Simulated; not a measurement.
# Zr2AlC: a trial structure relaxed, part 2 of 3

Aim: relax Zr2AlC from this start, random cell with space group Pmm2 (No. 25), and see where it ends.

DFT PBE, scalar-relativistic, plane waves, PAW.

## (3) Rough relaxation on the coarse mesh (candidate A)


File input.yaml:

```yaml
crystal:
  lattice:
    - [2.8689497116, 0.0, 0.0]
    - [0.0, 3.1884038901, 0.0]
    - [0.0, 0.0, 8.1577379068]
  atoms:
    - { symbol: Zr, position: [0.0, 0.5, 0.8086341221] }
    - { symbol: Zr, position: [0.0, 0.5, 0.1913658779] }
    - { symbol: Al, position: [0.0, 0.0, 0.5] }
    - { symbol: C, position: [0.0, 0.0, 0.0] }
basis:
  ecutwfc: 420
kpoints:
  mp_grid: { grid: [6, 6, 2] }
hamiltonian:
  xc: pbe
scf:
  occupations: { method: gaussian, width: 0.1 }
  lower_state_search: "off"
output:
  forces: true
  stress: true
  eigenvalues: true
relax:
  adjacent_minimum: "off"
  f_tol: 0.04
  max_steps: 70
  cell: { stress_tol: 0.4 }
```

Started as:

```sh
$ dft run input.yaml --threads 1 --pin off --max-ram 2560MiB --backend cpu --events-out ev --progress --plain --runs-dir out
```

Log:

```text
Warning: RAYON_NUM_THREADS=1 ignored (pool sized by the plan → 1); use --threads N
Engine: dft, aarch64-unknown-linux-gnu
Pseudopotentials: kind: paw
Pseudopotential: Zr, paw, valence charge 12, recommended cutoff 420 eV (normal), Zr.paw
Pseudopotential: Al, paw, valence charge 3, recommended cutoff 420 eV (normal), Al.paw
Pseudopotential: C, paw, valence charge 4, recommended cutoff 420 eV (normal), C.paw
Functional definition: PBE
  parameter kappa = 0.804
  parameter beta = 0.06672455060314922
  exchange = pbe_x(kappa = kappa, mu = beta*pi^2/3)
  correlation = pbe_c(beta = beta)
Crystal: 4 atoms, lattice volume = 74.622 Å³
Basis set: ecut = 420 eV, 1461 PW (Γ), exchange–correlation on 40×48×120 points (8 copies of the dense FFT grid, shifted against one another)
Bands: 20, of which v1, the nominal top of the filled ones, is band 16 counted from 1 (15 counted from 0)
Symmetry: 8 space group operations
Space group: Pmmm (ITA 47), of the structure as read, at distance tolerance 4.2e-5 Å
k-points: 32 of 72
Non-local potential: Zr, projectors of the file, l = 0: 3, l = 1: 2, l = 2: 2, l = 3: 2
Non-local potential: Al, projectors of the file, l = 0: 2, l = 1: 2, l = 2: 1
Non-local potential: C, projectors of the file, l = 0: 2, l = 1: 2, l = 2: 1
PAW form: soft (Blöchl's): semilocal exchange-correlation on the pseudo side does not see the compensation charge
PAW one-centre angular grid: Zr, 590 points (default); XC on 64 Gauss nodes
PAW one-centre angular grid: Al, 110 points (default); XC on 64 Gauss nodes
PAW one-centre angular grid: C, 110 points (default); XC on 64 Gauss nodes
Initial density: superposition of atomic densities (neutral atoms: chi_scale 0, normalization atom), corrected by the library's trained network
Initial wavefunctions: pseudopotential atomic-orbital guess
Functional: x = pbe(κ = 0.804, μ = 0.2195149727645171), c = pbe(β = 0.06672455060314922)
SCF iter   1: F=—  HF=-9154.840531 eV  |F-HF|=—  |Δ(HF+E_count)|=         —  Δρ=4.98e-3  dr2=1.87e-2  ethr=1.77e-3  ⟨swp⟩=5.4  Hψ=2953  notcnv=0
preconditioner: auto → Kerker (q_TF=auto, 2.357 Å⁻¹)  [metal: Δε(μ)=0.013 eV  Ē_g=5.034 eV  σ=0.100 eV  W_gap=0.07  n_scr=18 (ndim 8)  ℏωp=16.6 eV  f_vac=0.000  D(μ)=4.45/eV (n_scr^D=48)]
SCF iter   2: F=—  HF=-9154.840289 eV  |F-HF|=—  |Δ(HF+E_count)|=   2.42e-4  Δρ=2.97e-3  dr2=6.94e-3  ethr=6.03e-5  ⟨swp⟩=1.1  Hψ=928  notcnv=0
SCF iter   3: F=—  HF=-9154.840111 eV  |F-HF|=—  |Δ(HF+E_count)|=   1.78e-4  Δρ=5.24e-4  dr2=3.35e-4  ethr=2.24e-5  ⟨swp⟩=2.5  Hψ=958  notcnv=0
SCF iter   4: F=—  HF=-9154.840090 eV  |F-HF|=—  |Δ(HF+E_count)|=   2.16e-5  Δρ=1.24e-4  dr2=2.42e-5  ethr=1.08e-6  ⟨swp⟩=2.2  Hψ=888  notcnv=0
SCF iter   5: F=—  HF=-9154.840130 eV  |F-HF|=—  |Δ(HF+E_count)|=   4.03e-5  Δρ=2.12e-5  dr2=7.39e-7  ethr=7.81e-8  ⟨swp⟩=2.3  Hψ=939  notcnv=0
SCF iter   6: F=-9154.840130 eV  HF=-9154.840130 eV  |F-HF|=1.41e-8  |Δ(HF+E_count)|=   1.23e-8  Δρ=5.46e-6  dr2=3.34e-8  ethr=3.23e-10  ⟨swp⟩=5.2  Hψ=2701  notcnv=0
SCF 1 converged in 6 iterations: F = -9154.840130 eV  dr2 = 3.34e-8
relax step   1: F+E_penalty+E_count = -9154.84013000 eV  Δ(F+E_penalty+E_count) = +0.000e0 eV  max|allowed force component| = 3.245e-1 eV/Å  Δτ_max = 0.0000 Å  P = +2.244 GPa  Ω = 74.622 Å³  (6 SCF iters, dr2 threshold 1.00e-7 eV, accepted)
Crystal: 4 atoms, lattice volume = 78.765 Å³
Basis set: ecut = 420 eV, 1535 PW (Γ), exchange–correlation on 40×48×120 points (8 copies of the dense FFT grid, shifted against one another)
Initial density: handed on by an earlier stage of this run
Initial wavefunctions: those handed on with the density
iter 1 solved again at ethr=5.87e-4 eV; its pass at ethr=3.10e-3 eV (dr2=1.82e-1 eV) is discarded
SCF iter   1: F=—  HF=-9154.949658 eV  |F-HF|=—  |Δ(HF+E_count)|=         —  Δρ=1.01e-2  dr2=1.87e-1  ethr=5.87e-4  ⟨swp⟩=1.0  Hψ=3899  notcnv=0
preconditioner: auto → Kerker (q_TF=auto, 2.336 Å⁻¹)  [metal: Δε(μ)=0.045 eV  Ē_g=4.979 eV  σ=0.100 eV  W_gap=0.25  n_scr=18 (ndim 8)  ℏωp=16.2 eV  f_vac=0.000  D(μ)=4.47/eV (n_scr^D=48)]
SCF iter   2: F=—  HF=-9154.926343 eV  |F-HF|=—  |Δ(HF+E_count)|=   2.33e-2  Δρ=4.31e-3  dr2=4.41e-2  ethr=5.87e-4  ⟨swp⟩=1.6  Hψ=669  notcnv=0
SCF iter   3: F=—  HF=-9154.919652 eV  |F-HF|=—  |Δ(HF+E_count)|=   6.69e-3  Δρ=9.71e-4  dr2=4.21e-3  ethr=1.42e-4  ⟨swp⟩=1.8  Hψ=693  notcnv=0
SCF iter   4: F=—  HF=-9154.919086 eV  |F-HF|=—  |Δ(HF+E_count)|=   5.66e-4  Δρ=2.84e-4  dr2=1.48e-4  ethr=1.36e-5  ⟨swp⟩=1.8  Hψ=778  notcnv=0
SCF iter   5: F=—  HF=-9154.919150 eV  |F-HF|=—  |Δ(HF+E_count)|=   6.40e-5  Δρ=6.91e-5  dr2=5.96e-6  ethr=4.78e-7  ⟨swp⟩=2.1  Hψ=854  notcnv=0
SCF iter   6: F=-9154.919150 eV  HF=-9154.919150 eV  |F-HF|=5.00e-8  |Δ(HF+E_count)|=   3.13e-7  Δρ=1.35e-5  dr2=2.05e-7  ethr=1.29e-9  ⟨swp⟩=4.1  Hψ=2974  notcnv=0
SCF 2 converged in 6 iterations: F = -9154.919150 eV  dr2 = 2.05e-7
relax step   2: F+E_penalty+E_count = -9154.91915022 eV  Δ(F+E_penalty+E_count) = -7.902e-2 eV  max|allowed force component| = 1.385e-1 eV/Å  Δτ_max = 0.0335 Å  P = -0.444 GPa  Ω = 78.765 Å³  energy of the carried Pulay correction = -2.238e-3 eV  (6 SCF iters, dr2 threshold 4.00e-7 eV, accepted)
Crystal: 4 atoms, lattice volume = 78.270 Å³
Basis set: ecut = 420 eV, 1519 PW (Γ), exchange–correlation on 40×48×120 points (8 copies of the dense FFT grid, shifted against one another)
iter 1 solved again at ethr=4.20e-5 eV; its pass at ethr=3.10e-3 eV (dr2=1.30e-2 eV) is discarded
SCF iter   1: F=—  HF=-9154.929171 eV  |F-HF|=—  |Δ(HF+E_count)|=         —  Δρ=2.24e-3  dr2=1.32e-2  ethr=4.20e-5  ⟨swp⟩=1.2  Hψ=3719  notcnv=0
preconditioner: auto → Kerker (q_TF=auto, 2.338 Å⁻¹)  [metal: Δε(μ)=0.012 eV  Ē_g=4.898 eV  σ=0.100 eV  W_gap=0.07  n_scr=18 (ndim 8)  ℏωp=16.3 eV  f_vac=0.000  D(μ)=4.26/eV (n_scr^D=48)]
SCF iter   2: F=—  HF=-9154.927866 eV  |F-HF|=—  |Δ(HF+E_count)|=   1.30e-3  Δρ=1.08e-3  dr2=4.03e-3  ethr=4.20e-5  ⟨swp⟩=1.2  Hψ=648  notcnv=0
SCF iter   3: F=—  HF=-9154.927240 eV  |F-HF|=—  |Δ(HF+E_count)|=   6.26e-4  Δρ=2.68e-4  dr2=3.50e-4  ethr=1.30e-5  ⟨swp⟩=1.7  Hψ=705  notcnv=0
SCF iter   4: F=—  HF=-9154.927269 eV  |F-HF|=—  |Δ(HF+E_count)|=   2.84e-5  Δρ=9.24e-5  dr2=9.96e-6  ethr=1.13e-6  ⟨swp⟩=2.0  Hψ=770  notcnv=0
iter 5 did not close the SCF: its close was put off for the readings that it lacked (scf_convergence_deferred on its scf_iter line)
SCF iter   5: F=-9154.927268 eV  HF=-9154.927268 eV  |F-HF|=3.06e-9  |Δ(HF+E_count)|=   9.24e-7  Δρ=1.67e-5  dr2=2.31e-7  ethr=3.21e-8  ⟨swp⟩=2.0  Hψ=868  notcnv=0
SCF iter   6: F=-9154.927268 eV  HF=-9154.927268 eV  |F-HF|=5.72e-9  |Δ(HF+E_count)|=   2.63e-8  Δρ=3.64e-6  dr2=1.61e-8  ethr=7.44e-10  ⟨swp⟩=2.3  Hψ=2212  notcnv=0
SCF 3 converged in 6 iterations: F = -9154.927268 eV  dr2 = 1.61e-8
relax step   3: F+E_penalty+E_count = -9154.92726768 eV  Δ(F+E_penalty+E_count) = -8.117e-3 eV  max|allowed force component| = 8.208e-2 eV/Å  Δτ_max = 0.0088 Å  P = -0.258 GPa  Ω = 78.270 Å³  energy of the carried Pulay correction = -1.976e-3 eV  (6 SCF iters, dr2 threshold 4.00e-7 eV, accepted)
Crystal: 4 atoms, lattice volume = 78.182 Å³
iter 1 solved again at ethr=5.38e-6 eV; its pass at ethr=3.10e-3 eV (dr2=1.67e-3 eV) is discarded
SCF iter   1: F=—  HF=-9154.928222 eV  |F-HF|=—  |Δ(HF+E_count)|=         —  Δρ=7.17e-4  dr2=1.67e-3  ethr=5.38e-6  ⟨swp⟩=2.3  Hψ=3376  notcnv=0
preconditioner: auto → Kerker (q_TF=auto, 2.338 Å⁻¹)  [metal: Δε(μ)=0.025 eV  Ē_g=4.921 eV  σ=0.100 eV  W_gap=0.14  n_scr=18 (ndim 8)  ℏωp=16.3 eV  f_vac=0.000  D(μ)=4.08/eV (n_scr^D=44)]
SCF iter   2: F=—  HF=-9154.928091 eV  |F-HF|=—  |Δ(HF+E_count)|=   1.30e-4  Δρ=3.67e-4  dr2=5.76e-4  ethr=5.37e-6  ⟨swp⟩=1.0  Hψ=640  notcnv=0
SCF iter   3: F=—  HF=-9154.928021 eV  |F-HF|=—  |Δ(HF+E_count)|=   6.97e-5  Δρ=6.36e-5  dr2=2.20e-5  ethr=1.86e-6  ⟨swp⟩=1.7  Hψ=676  notcnv=0
SCF iter   4: F=—  HF=-9154.928099 eV  |F-HF|=—  |Δ(HF+E_count)|=   7.72e-5  Δρ=2.45e-5  dr2=1.12e-6  ethr=7.10e-8  ⟨swp⟩=1.9  Hψ=728  notcnv=0
iter 5 did not close the SCF: its close was put off for the readings that it lacked (scf_convergence_deferred on its scf_iter line)
SCF iter   5: F=-9154.928098 eV  HF=-9154.928098 eV  |F-HF|=1.40e-8  |Δ(HF+E_count)|=   1.98e-7  Δρ=6.29e-6  dr2=4.68e-8  ethr=3.61e-9  ⟨swp⟩=2.0  Hψ=837  notcnv=0
SCF iter   6: F=-9154.928098 eV  HF=-9154.928098 eV  |F-HF|=9.42e-10  |Δ(HF+E_count)|=   5.18e-9  Δρ=1.34e-6  dr2=2.51e-9  ethr=1.51e-10  ⟨swp⟩=2.0  Hψ=1915  notcnv=0
SCF 4 converged in 6 iterations: F = -9154.928098 eV  dr2 = 2.51e-9
relax step   4: F+E_penalty+E_count = -9154.92809831 eV  Δ(F+E_penalty+E_count) = -8.306e-4 eV  max|allowed force component| = 2.856e-2 eV/Å  Δτ_max = 0.0048 Å  P = -0.111 GPa  Ω = 78.182 Å³  energy of the carried Pulay correction = -1.930e-3 eV  (6 SCF iters, dr2 threshold 4.00e-7 eV, accepted)
Basis set: ecut = 420 eV, 1519 PW (Γ), exchange–correlation on 48×48×120 points (8 copies of the dense FFT grid, shifted against one another)
Initial wavefunctions: pseudopotential atomic-orbital guess (no wavefunctions were taken with the density)
iter 1 solved again at ethr=5.72e-8 eV; its pass at ethr=3.10e-3 eV (dr2=1.77e-5 eV) is discarded
SCF iter   1: F=—  HF=-9154.930938 eV  |F-HF|=—  |Δ(HF+E_count)|=         —  Δρ=1.47e-4  dr2=3.61e-6  ethr=5.72e-8  ⟨swp⟩=3.0  Hψ=4708  notcnv=0
preconditioner: auto → Kerker (q_TF=auto, 2.338 Å⁻¹)  [metal: Δε(μ)=0.022 eV  Ē_g=4.918 eV  σ=0.100 eV  W_gap=0.13  n_scr=18 (ndim 8)  ℏωp=16.3 eV  f_vac=0.000  D(μ)=4.08/eV (n_scr^D=44)]
SCF iter   2: F=—  HF=-9154.930953 eV  |F-HF|=—  |Δ(HF+E_count)|=   1.46e-5  Δρ=7.65e-5  dr2=6.16e-7  ethr=1.16e-8  ⟨swp⟩=2.0  Hψ=821  notcnv=0
SCF iter   3: F=—  HF=-9154.930957 eV  |F-HF|=—  |Δ(HF+E_count)|=   4.00e-6  Δρ=1.19e-5  dr2=1.87e-8  ethr=1.99e-9  ⟨swp⟩=2.0  Hψ=855  notcnv=0
iter 4 did not close the SCF: its close was put off for the readings that it lacked (scf_convergence_deferred on its scf_iter line)
SCF iter   4: F=-9154.930957 eV  HF=-9154.930957 eV  |F-HF|=1.24e-10  |Δ(HF+E_count)|=   8.16e-8  Δρ=4.95e-7  dr2=3.10e-10  ethr=6.04e-11  ⟨swp⟩=2.0  Hψ=873  notcnv=0
iter 5 did not close the SCF: its close was put off for the readings that it lacked (scf_convergence_deferred on its scf_iter line)
SCF iter   5: F=-9154.930957 eV  HF=-9154.930957 eV  |F-HF|=4.73e-11  |Δ(HF+E_count)|=  5.82e-11  Δρ=1.11e-7  dr2=5.05e-11  ethr=1.00e-12  ⟨swp⟩=2.2  Hψ=842  notcnv=0
SCF iter   6: F=-9154.930957 eV  HF=-9154.930957 eV  |F-HF|=3.64e-12  |Δ(HF+E_count)|=  1.09e-11  Δρ=2.95e-8  dr2=1.18e-12  ethr=1.00e-12  ⟨swp⟩=2.0  Hψ=1749  notcnv=0
SCF 5 converged in 6 iterations: F = -9154.930957 eV  dr2 = 1.18e-12
relax step   5: F+E_penalty+E_count = -9154.93095667 eV  Δ(F+E_penalty+E_count) = -2.858e-3 eV  max|allowed force component| = 2.875e-2 eV/Å  Δτ_max = 0.0000 Å  P = -0.068 GPa  Ω = 78.182 Å³  stress off target by 9.01e-2 GPa  SCF on the basis re-selected at this cell (its energy is not comparable with the rows above)  (6 SCF iters)
basis re-selected at this cell: Δ(F+E_penalty+E_count) = -2.858e-3 eV, ΔP = +0.042 GPa vs the last step (what re-selecting the basis moved, of the pressure what is left beyond the Pulay correction that the steps carried, after the strain that the cell walked since its last selection, with what the two solves' SCF thresholds leave and, on support functions, any second-order correction that the steps lacked; it is no measure of the basis error at this ecutwfc). The dense FFT grid was sized anew with the basis: this SCF ran on 24×24×60 points, the steps before it on 20×24×60, so part of this shift can come from that change (see relax.cell in the input reference). This SCF's stress stands 9.01e-2 GPa from its target on what of the cell is left free (relax.cell.stress_tol is 4.00e-1 GPa) and its largest allowed force component is 2.87e-2 eV/Å (relax.f_tol is 4.00e-2 eV/Å): within both
SCF converged after 6 iterations
Free energy (F): -9154.930957 eV
Harris-Foulkes:  -9154.930957 eV  (|F-HF|=3.64e-12)
Internal energy: -9154.910554 eV  (E = F + TS)
E sigma→0 (E₀):  -9154.920755 eV
Entropy (-TS):   -0.020403 eV (-5.101 meV/atom)
Fermi energy:    10.230323 eV
--- Per-component energies (eV) ---
  E_band       = -245.028645
  E_kinetic    = 773.019356
  E_local      = -2260.043525  (includes V_loc(G=0)·N_el)
  E_nonlocal   = 198.566494
  E_hartree    = 840.750246
  E_xc         = -409.267377
  E_vxc        = -467.890099  (∫ρ·V_xc dr)
  E_paw        = -6473.883803  (= ΣΔE_a)
  E_vpaw       = -170.181376  (= ΣTr[D̂ρ^β])
  E_aug_tail   = 0.000051  (compensation charges beyond the density's cutoff)
  E_ewald      = -1824.051996
  E_smearing   = -0.020403  (= −TS)
  E_closure    = -0.000000  (closes the sum)
  Σ components = -9154.930957   (vs F -9154.930957, Δ=0.00e0)
--- Forces (eV/Å), atoms counted from 1 ---
  atom   1  Zr     0.00000000     0.00000000     0.02874865
  atom   2  Zr     0.00000000     0.00000000    -0.02874865
  atom   3  Al     0.00000000     0.00000000     0.00000000
  atom   4  C     -0.00000000     0.00000000     0.00000000
  max |Σ_I F_I| component: 0.00e0 eV/Å
--- Stress (GPa, compression-positive) ---
       -0.030453       0.000000       0.000000
        0.000000      -0.090102       0.000000
        0.000000       0.000000      -0.084837
  P = ⅓ Tr σ = -0.0685 GPa (-0.685 kbar)
--- Band table (eV; the first three rows and the last of 32) ---
  k-point 0: bands = ["-38.3121", "-38.2765", "-16.6386", "-16.2250", "-16.0541", "-15.9952", "-15.9661", "-15.9350", "0.0791", "3.2698", "5.5482", "8.2021", "8.2089", "8.2881", "9.1052", "9.3961", "10.6413", "13.3945", "13.6399", "14.1095"]
  k-point 1: bands = ["-38.3120", "-38.2766", "-16.6359", "-16.2281", "-16.0541", "-15.9952", "-15.9660", "-15.9351", "0.1309", "2.9974", "6.3262", "7.3234", "8.2123", "8.7627", "8.8343", "9.2909", "10.6506", "13.1136", "13.4387", "14.1689"]
  k-point 2: bands = ["-38.2960", "-38.2607", "-16.6095", "-16.2380", "-16.2076", "-16.1666", "-15.9522", "-15.9221", "0.2820", "3.4942", "6.2585", "7.8172", "8.2465", "8.4249", "9.3844", "9.4824", "10.7238", "11.9749", "13.3628", "13.9867"]
  k-point 31: bands = ["-38.1454", "-38.1117", "-16.8063", "-16.7641", "-16.6323", "-16.5519", "-16.3935", "-16.0343", "1.5627", "6.2558", "7.5169", "7.7189", "8.1845", "9.5565", "9.8329", "9.9460", "10.6162", "11.1489", "11.2256", "11.7541"]
--- Relaxed structure (4 steps of the walk, 4 accepted, 1 SCFs on fresh bases) ---
  F+E_penalty+E_count = -9154.93095667 eV   max|allowed force component| = 2.875e-2 eV/Å   (the final SCF, on the basis selected at the relaxed cell)
  cell:  # Å, volume = 78.1817 Å³
    - [2.9935233772574144, 0.0, 0.0]
    - [0.0, 3.1402489204318056, 0.0]
    - [0.0, 0.0, 8.3168418819419]
  atoms:
    - { symbol: Zr, position: [-2.6222710753152266e-35, 0.5, 0.8122443309190686] }
    - { symbol: Zr, position: [-9.440175871134815e-36, 0.5, 0.1877556690809313] }
    - { symbol: Al, position: [3.671179505441317e-35, 0.0, 0.5] }
    - { symbol: C, position: [-1.0489084301260905e-36, 0.0, -2.1264761086903803e-19] }
```

It took 16 s on 1 thread of Arm Neoverse V1, shared host; peak memory 0.37 GiB.

The steps of the relaxation:

| step | E - E(step 1) (eV/cell) | largest force component (eV/Å) | pressure (GPa) | volume (Å³) |
| --- | --- | --- | --- | --- |
| 1 | 0.0000 | 0.3245 | 2.24 | 74.62 |
| 2 | -0.0790 | 0.1385 | -0.44 | 78.77 |
| 3 | -0.0871 | 0.0821 | -0.26 | 78.27 |
| 4 | -0.0880 | 0.0286 | -0.11 | 78.18 |
| 5 | -0.0908 | 0.0287 | -0.07 | 78.18 |

Step 1 is the start. Step 5 repeats the geometry before it on a plane-wave basis chosen anew for that cell, so its energy need not be comparable with the rows above.

|  | before | after | change |
| --- | --- | --- | --- |
| a (Å) | 2.869 | 2.994 | +4.3 % |
| b (Å) | 3.188 | 3.140 | -1.5 % |
| c (Å) | 8.158 | 8.317 | +2.0 % |
| volume (Å³/atom) | 18.66 | 19.55 | +4.8 % |
| shortest distance (Å) | 2.231 | 2.214 | -0.8 % |
| space group (0.01 Å) | Pmmm | Pmmm | same |

Forces and stress were held to the start's 8 operations: a distortion of lower symmetry was not tested.

(Part 2 of 3 ends here.)
